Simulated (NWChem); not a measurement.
```csv
,SMILES,formula,geometry optimised at
A,ClC(Br)Br,CHBr2Cl,PBE0/def2-SVP
B,BrCl,BrCl,PBE0/def2-SVP
C,O=S(F)F,SOF2,PBE0/def2-SVP
D,C(=C\Cl)/Cl,C2H2Cl2,PBE0/def2-SVP
```

Problem. Rank by dipole moment, lowest first, as NWChem gives it at B3LYP/aug-cc-pVTZ.

Solution. D (0.00 D), B (0.49 D), A (0.94 D), C (1.76 D)
